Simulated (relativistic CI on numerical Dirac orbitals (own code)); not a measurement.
**Fm⁹¹⁺: one ion under different settings**

How much do the settings matter for Fm⁹¹⁺? One ion, several inputs.

Program: relativistic CI on numerical Dirac orbitals (own code) version 3. Level of theory: Dirac-Coulomb-Breit CI, KLI orbitals optimised for each configuration, model QED (radiative potential, 1s self-energy scaled to tabulated hydrogen-like ionisation energies), numerical settings as typed. These are calculated values, not measurements, unless marked.

## 1. Starting point

| Item | Value |
| --- | --- |
| ion | Fm⁹¹⁺ (Fm XCII) |
| nuclear charge | 100 |
| electrons | 9 |
| isotope | A = 257 |

## 2. Usual settings

Settings, as recorded:

```ini
atom Fm  Z=100  charge=91  electrons=9
nucleus A=257  rms_radius_fm=5.8852
hamiltonian dirac-coulomb  breit=on  qed=on  c_scale=1
orbitals kli  potential=per-configuration
slater_scale 1
correlation none
mixing on
grid step=0.0125 r_max=2
scf mixing=0.4 start=green max_iterations=150 tolerance=2e-08 node_fill=0.05
configurations
  [He] 2s2 2p5
end
```

Run with:

```
$ python run_levels.py task.json out
```

task.json lists these runs, among others, and the program works through them in turn.

The program writes no log. Results of the run, from its result record (rounded, main fields):

```text
{
  "status": "converged",
  "levels [i, E_cm, J2, conf, term, w_term, w_jj]": [
    [0, 0, 3, "2p5", "2P*", 1, 1],
    [1, 48137192, 1, "2p5", "2P*", 1, 1]
  ],
  "total_energy [Ha]": -20978.172794,
  "n_levels_all": 2,
  "overlap": 8.23943e-12,
  "scf_iterations": [8],
  "orbital_energies [Ha]": {"1s": -5627.06, "2s": -1383.24, "2p1/2": -1359.61, "2p3/2": -1135.86},
  "configurations [conf, odd, states, E_av_Ha, breit_Ha, qed_Ha]": [
    ["2p5", 1, 6, -20972.0971, 33.29, 33.74]
  ],
  "scf_steps of the first configuration [iteration, E_Ha, residual, outer_eigenvalue_Ha]": [
    [1, -20954.25911, 4.38, -1275],
    [2, -20965.77747, 2.62, -1218],
    [3, -20972.09661, 0.0378, -1136],
    [4, -20972.09688, 0.00376, -1136],
    [5, -20972.0971, 2.77e-05, -1136],
    [6, -20972.0971, 3.6e-06, -1136],
    [7, -20972.0971, 2.17e-08, -1136],
    [8, -20972.0971, 1.54e-09, -1136]
  ]
}
```

It took 0.039 s on 1 thread of Intel Xeon Platinum 8488C, shared host.

## 3. QED terms off

The settings differ from step 2 so:

```diff
@@ -2,3 +2,3 @@
 nucleus A=257  rms_radius_fm=5.8852
-hamiltonian dirac-coulomb  breit=on  qed=on  c_scale=1
+hamiltonian dirac-coulomb  breit=on  qed=off  c_scale=1
 orbitals kli  potential=per-configuration
```

Result record:

```text
{
  "status": "converged",
  "levels [i, E_cm, J2, conf, term, w_term]": [
    [0, 0, 3, "2p5", "2P*", 1],
    [1, 48154762, 1, "2p5", "2P*", 1]
  ],
  "total_energy [Ha]": -21011.939496,
  "n_levels_all": 2,
  "overlap": 8.23943e-12,
  "scf_iterations": [8],
  "orbital_energies [Ha]": {"1s": -5627.06, "2s": -1383.24, "2p1/2": -1359.61, "2p3/2": -1135.86},
  "configurations [conf, odd, states, E_av_Ha, breit_Ha, qed_Ha]": [
    ["2p5", 1, 6, -20972.0971, 33.29, 0]
  ],
  "scf_steps of the first configuration [iteration, E_Ha, residual, outer_eigenvalue_Ha]": [
    [1, -20954.25911, 4.38, -1275],
    [2, -20965.77747, 2.62, -1218],
    [3, -20972.09661, 0.0378, -1136],
    [4, -20972.09688, 0.00376, -1136],
    [5, -20972.0971, 2.77e-05, -1136],
    [6, -20972.0971, 3.6e-06, -1136],
    [7, -20972.0971, 2.17e-08, -1136],
    [8, -20972.0971, 1.54e-09, -1136]
  ]
}
```

It took 0.012 s on 1 thread of Intel Xeon Platinum 8488C, shared host.

## 4. Start potential thomas-fermi

Settings, as recorded:

```ini
atom Fm  Z=100  charge=91  electrons=9
nucleus A=257  rms_radius_fm=5.8852
hamiltonian dirac-coulomb  breit=on  qed=on  c_scale=1
orbitals kli  potential=per-configuration
slater_scale 1
correlation none
mixing on
grid step=0.0125 r_max=2
scf mixing=0.4 start=thomas-fermi max_iterations=150 tolerance=2e-08 node_fill=0.05
configurations
  [He] 2s2 2p5
end
```

Result record:

```text
{
  "status": "converged",
  "levels [i, E_cm, J2, conf, term, w_term]": [
    [0, 0, 3, "2p5", "2P*", 1],
    [1, 48137192, 1, "2p5", "2P*", 1]
  ],
  "total_energy [Ha]": -20978.172794,
  "n_levels_all": 2,
  "overlap": 8.23916e-12,
  "scf_iterations": [8],
  "orbital_energies [Ha]": {"1s": -5627.06, "2s": -1383.24, "2p1/2": -1359.61, "2p3/2": -1135.86},
  "configurations [conf, odd, states, E_av_Ha, breit_Ha, qed_Ha]": [
    ["2p5", 1, 6, -20972.0971, 33.29, 33.74]
  ],
  "scf_steps of the first configuration [iteration, E_Ha, residual, outer_eigenvalue_Ha]": [
    [1, -20950.3485, 4.13, -1091],
    [2, -20964.59758, 2.41, -1110],
    [3, -20972.09819, 0.0151, -1136],
    [4, -20972.09722, 0.000976, -1136],
    [5, -20972.0971, 3.6e-05, -1136],
    [6, -20972.0971, 1.96e-07, -1136],
    [7, -20972.0971, 2.46e-08, -1136],
    [8, -20972.0971, 1.5e-11, -1136]
  ]
}
```

Wall time 0.04 s (1 thread of Intel Xeon Platinum 8488C, shared host).

## 5. Tolerance 1e-10

The settings differ from step 4 so:

```diff
@@ -8,3 +8,3 @@
 grid step=0.0125 r_max=2
-scf mixing=0.4 start=thomas-fermi max_iterations=150 tolerance=2e-08 node_fill=0.05
+scf mixing=0.4 start=green max_iterations=150 tolerance=1e-10 node_fill=0.05
 configurations
```

Result record:

```text
{
  "status": "converged",
  "levels [i, E_cm, J2, conf, term, w_term]": [
    [0, 0, 3, "2p5", "2P*", 1],
    [1, 48137192, 1, "2p5", "2P*", 1]
  ],
  "total_energy [Ha]": -20978.172794,
  "n_levels_all": 2,
  "overlap": 8.24109e-12,
  "scf_iterations": [9],
  "orbital_energies [Ha]": {"1s": -5627.06, "2s": -1383.24, "2p1/2": -1359.61, "2p3/2": -1135.86},
  "configurations [conf, odd, states, E_av_Ha, breit_Ha, qed_Ha]": [
    ["2p5", 1, 6, -20972.0971, 33.29, 33.74]
  ],
  "scf_steps of the first configuration [iteration, E_Ha, residual, outer_eigenvalue_Ha]": [
    [1, -20954.25911, 4.38, -1275],
    [2, -20965.77747, 2.62, -1218],
    [3, -20972.09661, 0.0378, -1136],
    [4, -20972.09688, 0.00376, -1136],
    [5, -20972.0971, 2.77e-05, -1136],
    [6, -20972.0971, 3.6e-06, -1136],
    [7, -20972.0971, 2.17e-08, -1136],
    [8, -20972.0971, 1.54e-09, -1136],
    [9, -20972.0971, 3.1e-11, -1136]
  ]
}
```

It took 0.039 s on 1 thread of Intel Xeon Platinum 8488C, shared host.

## 6. Nuclear radius 6.4737

Settings, as recorded:

```ini
atom Fm  Z=100  charge=91  electrons=9
nucleus A=257  rms_radius_fm=6.4737
hamiltonian dirac-coulomb  breit=on  qed=on  c_scale=1
orbitals kli  potential=per-configuration
slater_scale 1
correlation none
mixing on
grid step=0.0125 r_max=2
scf mixing=0.4 start=green max_iterations=150 tolerance=2e-08 node_fill=0.05
configurations
  [He] 2s2 2p5
end
```

Result record:

```text
{
  "status": "converged",
  "levels [i, E_cm, J2, conf, term, w_term]": [
    [0, 0, 3, "2p5", "2P*", 1],
    [1, 48125626, 1, "2p5", "2P*", 1]
  ],
  "total_energy [Ha]": -20972.874747,
  "n_levels_all": 2,
  "overlap": 7.71574e-12,
  "scf_iterations": [8],
  "orbital_energies [Ha]": {"1s": -5624.9, "2s": -1382.82, "2p1/2": -1359.56, "2p3/2": -1135.87},
  "configurations [conf, odd, states, E_av_Ha, breit_Ha, qed_Ha]": [
    ["2p5", 1, 6, -20966.69458, 33.27, 33.64]
  ],
  "scf_steps of the first configuration [iteration, E_Ha, residual, outer_eigenvalue_Ha]": [
    [1, -20948.86313, 4.38, -1275],
    [2, -20960.37725, 2.62, -1218],
    [3, -20966.69408, 0.0378, -1136],
    [4, -20966.69436, 0.00376, -1136],
    [5, -20966.69458, 2.77e-05, -1136],
    [6, -20966.69458, 3.6e-06, -1136],
    [7, -20966.69458, 2.17e-08, -1136],
    [8, -20966.69458, 1.54e-09, -1136]
  ]
}
```

Wall time 0.039 s (1 thread of Intel Xeon Platinum 8488C, shared host).

The changed nuclear radius is not that of the isotope named.

## 7. Node fill 5

Settings, as recorded:

```ini
atom Fm  Z=100  charge=91  electrons=9
nucleus A=257  rms_radius_fm=5.8852
hamiltonian dirac-coulomb  breit=on  qed=on  c_scale=1
orbitals kli  potential=per-configuration
slater_scale 1
correlation none
mixing on
grid step=0.0125 r_max=2
scf mixing=0.4 start=green max_iterations=69 tolerance=2e-08 node_fill=5
configurations
  [He] 2s2 2p5
end
```

Result record:

```text
{
  "status": "converged",
  "levels [i, E_cm, J2, conf, term, w_term]": [
    [0, 0, 3, "2p5", "2P*", 1],
    [1, 48153099, 1, "2p5", "2P*", 1]
  ],
  "total_energy [Ha]": -20978.323277,
  "n_levels_all": 2,
  "overlap": 8.30614e-12,
  "scf_iterations": [8],
  "orbital_energies [Ha]": {"1s": -5615.81, "2s": -1379.25, "2p1/2": -1354.56, "2p3/2": -1132.2},
  "configurations [conf, odd, states, E_av_Ha, breit_Ha, qed_Ha]": [
    ["2p5", 1, 6, -20972.06617, 33.19, 33.69]
  ],
  "scf_steps of the first configuration [iteration, E_Ha, residual, outer_eigenvalue_Ha]": [
    [1, -20954.25911, 4.52, -1275],
    [2, -20966.16532, 2.7, -1217],
    [3, -20972.04107, 0.0413, -1132],
    [4, -20972.06798, 0.00421, -1132],
    [5, -20972.06617, 2.43e-05, -1132],
    [6, -20972.06617, 4.12e-06, -1132],
    [7, -20972.06617, 5e-08, -1132],
    [8, -20972.06617, 2.17e-09, -1132]
  ]
}
```

It took 0.038 s on 1 thread of Intel Xeon Platinum 8488C, shared host.

A bad setting: its result is shown only for the comparison.

## 8. Comparison

| setting | total energy less usual (Ha) | largest shift of a level among the lowest eight of both runs, same label and place (cm⁻¹) | SCF iterations | time | lowest level | kind of change |
| --- | --- | --- | --- | --- | --- | --- |
| usual | 0 | 0 | 8 | 0.039 s | 2p5 2P°3/2 | - |
| QED terms off | -33.8 | 17600 | 8 | 0.012 s | 2p5 2P°3/2 | model term |
| start potential thomas-fermi | 0 | 0 | 8 | 0.04 s | 2p5 2P°3/2 | numerical |
| tolerance 1e-10 | 0 | 0 | 9 | 0.039 s | 2p5 2P°3/2 | numerical |
| nuclear radius 6.4737 | 5.3 | 11600 | 8 | 0.039 s | 2p5 2P°3/2 | unphysical constant |
| node fill 5 | -0.15 | 15900 | 8 | 0.038 s | 2p5 2P°3/2 | unsound |

## 9. Outcome

```
                    quantity           value
lowest level, usual settings      2p5 2P°3/2
                total energy  -20978.1728 Ha
            first excitation      5968.25 eV
```

Among the runs whose levels can be followed, they move most under «QED terms off» (model term), by up to 17600 cm⁻¹. No visible change in the result comes from «start potential thomas-fermi» or «tolerance 1e-10». Only the listed configurations are in the model.
